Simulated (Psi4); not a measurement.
# doublet [BCl3]+: levels of theory compared

We compute a comparison of 5 runs (U-wB97M-V/6-311+G**, UB3LYP/6-311+G**, UBHLYP/6-311+G**, UCAM-B3LYP/6-311+G**, UM06-2X/6-311+G**) of doublet [BCl3]+. 

The results are computed with Psi4 1.11.

**1. The molecule**

[BCl3]+ has 4 atoms, charge +1, and is taken as a doublet. As SMILES of the parent species, `ClB(Cl)Cl`. The shape is that of a PBE0-D4/def2-TZVP optimisation. That shape belongs to the parent species and isn't relaxed for this state.

Bond lengths: Cl1–B2 1.737 Å, B2–Cl3 1.737 Å, B2–Cl4 1.737 Å. Angles: Cl1–B2–Cl3 120.0°, Cl1–B2–Cl4 120.0°, Cl3–B2–Cl4 120.0°.

**2. The energy at U-wB97M-V/6-311+G(d,p) (run 1)**

Contents of input.inp:

```
memory 2.2 GB

molecule geom {
  1 2
  Cl    -0.257920     0.516440     1.638340
  B      0.000000     0.000000    -0.000010
  Cl     0.942010    -1.423060    -0.324000
  Cl    -0.684100     0.906610    -1.314320
  symmetry c1
  no_reorient
  no_com
}

set {
  basis                6-311+G**
  reference            uks
  puream               true
  e_convergence        1e-09
  d_convergence        1e-08
  scf_type             pk
  dft_radial_points    99
  dft_spherical_points 590
  maxiter              100
}

e_tot, wfn = energy("wb97m-v", return_wfn=True)
print_variables()
```

Launch:

```sh
$ psi4 -i input.inp -o input.out -n 1
```

input.out:

```text
[...]
  Running in c1 symmetry.
[...]
  Nuclear repulsion =  230.173161754506793
[...]
  Multiplicity = 2
[...]
  Nalpha       = 28
  Nbeta        = 27
[...]
    Number of basis functions: 112
[...]
   @UKS iter   1: -1405.09230679460893    2.98721e-01   1.89559e-03 DIIS/ADIIS
[...]
   @UKS iter  11: -1405.10950083008811   -1.00044e-11   8.61482e-09 DIIS
[...]
   @S^2 Observed:                7.544686650E-01
[...]
    Orbital Energies [Eh]
    ---------------------
    Alpha Occupied:
       1A   -102.174901     2A   -102.174893     3A   -102.174882
       4A     -9.937729     5A     -9.937719     6A     -9.937680
       7A     -7.642140     8A     -7.642132     9A     -7.642119
      10A     -7.640014    11A     -7.640007    12A     -7.639997
      13A     -7.634386    14A     -7.634379    15A     -7.634369
      16A     -7.292139    17A     -1.275166    18A     -1.224914
      19A     -1.224908    20A     -0.882663    21A     -0.807470
      22A     -0.807468    23A     -0.755890    24A     -0.705919
      25A     -0.705911    26A     -0.684966    27A     -0.684958
      28A     -0.676731
    Alpha Virtual:
[...]
  @UKS Final Energy: -1405.10950083008811
   => Energetics <=
    Nuclear Repulsion Energy =            230.1731617545067934
    One-Electron Energy =               -2383.1947482728360228
    Two-Electron Energy =                 815.9025262943611096
    DFT Exchange-Correlation Energy =     -68.2183763214456889
    Empirical Dispersion Energy =           0.0000000000000000
    VV10 Nonlocal Energy =                  0.2279357153255903
    Total Energy =                      -1405.1095008300881091
[...]
 Multipole Moments:
 ------------------------------------------------------------------------------------
     Multipole            Electronic (a.u.)      Nuclear  (a.u.)        Total (a.u.)
 ------------------------------------------------------------------------------------
 L = 1.  Multiply by 2.5417464519 to convert [e a0] to [Debye]
 Dipole X            :          0.0003544           -0.0003213            0.0000331
 Dipole Y            :          0.0002736           -0.0003213           -0.0000476
 Dipole Z            :         -0.0004006            0.0005480            0.0001474
 Magnitude           :                                                    0.0001584
[...]
```

Run time: 2.1 min. Hardware: 1 thread of AMD EPYC 7R43 (Zen 3), shared host; peak memory 0.99 GiB.

**3. The energy at UB3LYP/6-311+G(d,p) (run 2)**

Contents of bcl3.in:

```
memory 2200 mb

molecule molecule1 {
  1 2
  Cl    -0.257920     0.516440     1.638340
  B      0.000000     0.000000    -0.000010
  Cl     0.942010    -1.423060    -0.324000
  Cl    -0.684100     0.906610    -1.314320
  units angstrom
  symmetry c1
}

set basis 6-311+G**
set reference uks
set puream true
set e_convergence 1e-09
set d_convergence 1e-08
set scf_type pk
set dft_radial_points 99
set dft_spherical_points 590
set maxiter 100

e, wfn = energy('b3lyp', return_wfn=True)
oeprop(wfn, 'MULLIKEN_CHARGES', 'MAYER_INDICES', 'QUADRUPOLE', title='B3LYP')
```

Launch:

```sh
$ psi4 -i bcl3.in -o bcl3.out -n 1
```

bcl3.out, cut to the lines that bear on the results:

```text
[...]
  Running in c1 symmetry.
[...]
  Nuclear repulsion =  230.173161754506793
[...]
  Multiplicity = 2
[...]
  Nalpha       = 28
  Nbeta        = 27
[...]
    Number of basis functions: 112
[...]
   @UKS iter   1: -1405.21569765162235    3.83895e-01   2.51257e-03 DIIS/ADIIS
[...]
   @UKS iter  12: -1405.24256296301246   -2.95586e-12   1.59631e-09 DIIS
[...]
   @S^2 Observed:                7.533823435E-01
[...]
  @UKS Final Energy: -1405.24256296301246
   => Energetics <=
    Nuclear Repulsion Energy =            230.1731617545067934
    One-Electron Energy =               -2383.4268241540521558
    Two-Electron Energy =                 819.2841866483408921
    DFT Exchange-Correlation Energy =     -71.2730872118084164
    Empirical Dispersion Energy =           0.0000000000000000
    VV10 Nonlocal Energy =                  0.0000000000000000
    Total Energy =                      -1405.2425629630126878
[...]
 Multipole Moments:
 ------------------------------------------------------------------------------------
     Multipole            Electronic (a.u.)      Nuclear  (a.u.)        Total (a.u.)
 ------------------------------------------------------------------------------------
 L = 1.  Multiply by 2.5417464519 to convert [e a0] to [Debye]
 Dipole X            :         -0.0000036           -0.0000020           -0.0000056
 Dipole Y            :          0.0000163           -0.0000020            0.0000143
 Dipole Z            :          0.0000124            0.0000100            0.0000224
 Magnitude           :                                                    0.0000272
 L = 2.  Multiply by 1.3450342976 to convert [e a0^2] to [Debye ang]
 Quadrupole XX       :       -113.7230287           86.3207518          -27.4022769
 Quadrupole XY       :        124.2189580         -127.1196610           -2.9007029
[...]
  Mulliken Charges: (a.u.)
   Center  Symbol    Alpha    Beta     Spin     Total
       1    CL     8.45067  8.07998  0.37070  0.46935
       2     B     2.64801  2.76003 -0.11202 -0.40804
       3    CL     8.45067  8.07999  0.37067  0.46934
       4    CL     8.45065  8.08000  0.37065  0.46934
   Total alpha = 28.00000, Total beta = 27.00000, Total charge =  1.00000
  Mayer Bond Indices:
  Total Bond Index:
  Irrep: 1 Size: 4 x 4
[...]
```

Wall time 35 s (1 thread of AMD EPYC 7R43 (Zen 3), shared host); peak memory 0.77 GiB.

Run 3 isn't shown in full; the table further down has it.

**4. A single-point energy at UCAM-B3LYP/6-311+G(d,p) (run 4)**

Contents of calc.inp:

```
memory 2200 mb

molecule {
  1 2
  Cl    -0.257920     0.516440     1.638340
  B      0.000000     0.000000    -0.000010
  Cl     0.942010    -1.423060    -0.324000
  Cl    -0.684100     0.906610    -1.314320
  symmetry c1
}

set {
  basis                6-311+G**
  reference            uks
  puream               true
  e_convergence        1e-09
  d_convergence        1e-08
  scf_type             pk
  dft_radial_points    99
  dft_spherical_points 590
  maxiter              100
}

energy_value, wavefunction = energy("cam-b3lyp", return_wfn=True)
oeprop(wavefunction, "LOWDIN_CHARGES", "QUADRUPOLE", "WIBERG_LOWDIN_INDICES")
```

Launch:

```sh
$ psi4 -i calc.inp -o calc.out -n 1
```

calc.out:

```text
[...]
  Running in c1 symmetry.
[...]
  Nuclear repulsion =  230.173161754506793
[...]
  Multiplicity = 2
[...]
  Nalpha       = 28
  Nbeta        = 27
[...]
    Number of basis functions: 112
[...]
   @UKS iter   1: -1405.19599699659807    3.21552e-01   1.86492e-03 DIIS/ADIIS
[...]
   @UKS iter  11: -1405.20718334446337   -5.91172e-12   3.07118e-09 DIIS
[...]
   @S^2 Observed:                7.555476270E-01
[...]
    Orbital Energies [Eh]
    ---------------------
    Alpha Occupied:
       1A   -101.912979     2A   -101.912973     3A   -101.912970
       4A     -9.828264     5A     -9.828259     6A     -9.828217
       7A     -7.591073     8A     -7.591066     9A     -7.591063
      10A     -7.589479    11A     -7.589473    12A     -7.589471
      13A     -7.583380    14A     -7.583373    15A     -7.583371
      16A     -7.213272    17A     -1.239069    18A     -1.188689
      19A     -1.188687    20A     -0.846931    21A     -0.775146
      22A     -0.775145    23A     -0.719886    24A     -0.676943
      25A     -0.676938    26A     -0.652462    27A     -0.652459
      28A     -0.649252
    Alpha Virtual:
[...]
  @UKS Final Energy: -1405.20718334446337
   => Energetics <=
    Nuclear Repulsion Energy =            230.1731617545067934
    One-Electron Energy =               -2383.2981752715459152
    Two-Electron Energy =                 815.5954998395528719
    DFT Exchange-Correlation Energy =     -67.6776696669772946
    Empirical Dispersion Energy =           0.0000000000000000
    VV10 Nonlocal Energy =                  0.0000000000000000
    Total Energy =                      -1405.2071833444633739
[...]
 Multipole Moments:
 ------------------------------------------------------------------------------------
     Multipole            Electronic (a.u.)      Nuclear  (a.u.)        Total (a.u.)
 ------------------------------------------------------------------------------------
 L = 1.  Multiply by 2.5417464519 to convert [e a0] to [Debye]
 Dipole X            :         -0.0000011           -0.0000020           -0.0000031
 Dipole Y            :          0.0000162           -0.0000020            0.0000142
 Dipole Z            :          0.0000510            0.0000100            0.0000610
 Magnitude           :                                                    0.0000627
 L = 2.  Multiply by 1.3450342976 to convert [e a0^2] to [Debye ang]
 Quadrupole XX       :       -113.8065420           86.3207518          -27.4857902
 Quadrupole XY       :        124.2516893         -127.1196610           -2.8679717
[...]
```

It took 45 s on 1 thread of AMD EPYC 7R43 (Zen 3), shared host; peak memory 0.91 GiB.

**5. A single-point energy at UM06-2X/6-311+G(d,p) (run 5)**

Contents of job.inp:

```
memory 2200 mb

molecule {
  1 2
  Cl
  B 1 r2
  Cl 2 r3 1 a3
  Cl 2 r4 1 a4 3 d4

  r2 = 1.737073
  r3 = 1.737081
  a3 = 119.99953
  r4 = 1.737051
  a4 = 119.99901
  d4 = 179.99938
  symmetry c1
  no_reorient
  no_com
}

set {
  basis                6-311+G**
  reference            uks
  puream               true
  e_convergence        1e-09
  d_convergence        1e-08
  scf_type             pk
  dft_radial_points    99
  dft_spherical_points 590
  maxiter              100
}

E, wfn = energy("m06-2x", return_wfn=True)
oeprop(wfn, "QUADRUPOLE", "MAYER_INDICES", "MULLIKEN_CHARGES", title="M06-2X")
print_variables()
```

Launch:

```sh
$ psi4 job.inp job.out -n 1
```

job.out, cut to the lines that bear on the results:

```text
[...]
  Running in c1 symmetry.
[...]
  Nuclear repulsion =  230.173186418441333
[...]
  Multiplicity = 2
[...]
  Nalpha       = 28
  Nbeta        = 27
[...]
    Number of basis functions: 112
[...]
   @UKS iter   1: -1405.11769797997636    3.48529e-01   1.73256e-03 DIIS/ADIIS
[...]
   @UKS iter  11: -1405.12807462562500   -3.18323e-12   2.17013e-09 DIIS
[...]
   @S^2 Observed:                7.565038869E-01
[...]
  @UKS Final Energy: -1405.12807462562500
   => Energetics <=
    Nuclear Repulsion Energy =            230.1731864184413325
    One-Electron Energy =               -2383.3386451587725787
    Two-Electron Energy =                 789.9188187659615323
    DFT Exchange-Correlation Energy =     -41.8814346512548781
    Empirical Dispersion Energy =           0.0000000000000000
    VV10 Nonlocal Energy =                  0.0000000000000000
    Total Energy =                      -1405.1280746256247767
[...]
 Multipole Moments:
 ------------------------------------------------------------------------------------
     Multipole            Electronic (a.u.)      Nuclear  (a.u.)        Total (a.u.)
 ------------------------------------------------------------------------------------
 L = 1.  Multiply by 2.5417464519 to convert [e a0] to [Debye]
 Dipole X            :         -0.0000059            0.0000033           -0.0000026
 Dipole Y            :         -0.0000274           -0.0000036           -0.0000310
 Dipole Z            :         -0.0000833           -0.0000091           -0.0000924
 Magnitude           :                                                    0.0000975
 L = 2.  Multiply by 1.3450342976 to convert [e a0^2] to [Debye ang]
 Quadrupole XX       :        -29.3991267            0.0000000          -29.3991267
 Quadrupole XY       :         -0.0014529            0.0014867            0.0000338
[...]
  Mulliken Charges: (a.u.)
   Center  Symbol    Alpha    Beta     Spin     Total
       1    CL     8.45148  8.07049  0.38099  0.47803
       2     B     2.64561  2.78844 -0.14283 -0.43404
       3    CL     8.45147  8.07052  0.38095  0.47801
       4    CL     8.45145  8.07055  0.38089  0.47800
   Total alpha = 28.00000, Total beta = 27.00000, Total charge =  1.00000
  Mayer Bond Indices:
  Total Bond Index:
  Irrep: 1 Size: 4 x 4
[...]
```

Run time: 66 s. Hardware: 1 thread of AMD EPYC 7R43 (Zen 3), shared host; peak memory 0.83 GiB.

**6. Overview of the runs**

```tsv
run	level	energy (Eh)	HOMO energy (eV)	LUMO energy (eV)	⟨S²⟩	wall time
1	U-wB97M-V/6-311+G**	-1405.109501	-17.83	-12.06	0.754	2.1 min
2	UB3LYP/6-311+G**	-1405.242563	-15.68	-13.69	0.753	35 s
3	UBHLYP/6-311+G**	-1405.167944	-16.64	-13.02	0.759	30 s
4	UCAM-B3LYP/6-311+G**	-1405.207183	-16.99	-12.80	0.756	45 s
5	UM06-2X/6-311+G**	-1405.128075	-16.85	-13.12	0.757	66 s
```

**7. Results**

| quantity | value |
| --- | --- |
| run 5: total energy | -1405.12807 Eh |
| run 5: HOMO energy (highest over α and β) | -16.85 eV |
| run 5: LUMO energy (lowest over α and β) | -13.12 eV |
| run 5: ⟨S²⟩ | 0.757 |

What this shows: Totals of different functionals can't be ranked against each other. All runs together took 5 min, the longest 2.1 min.
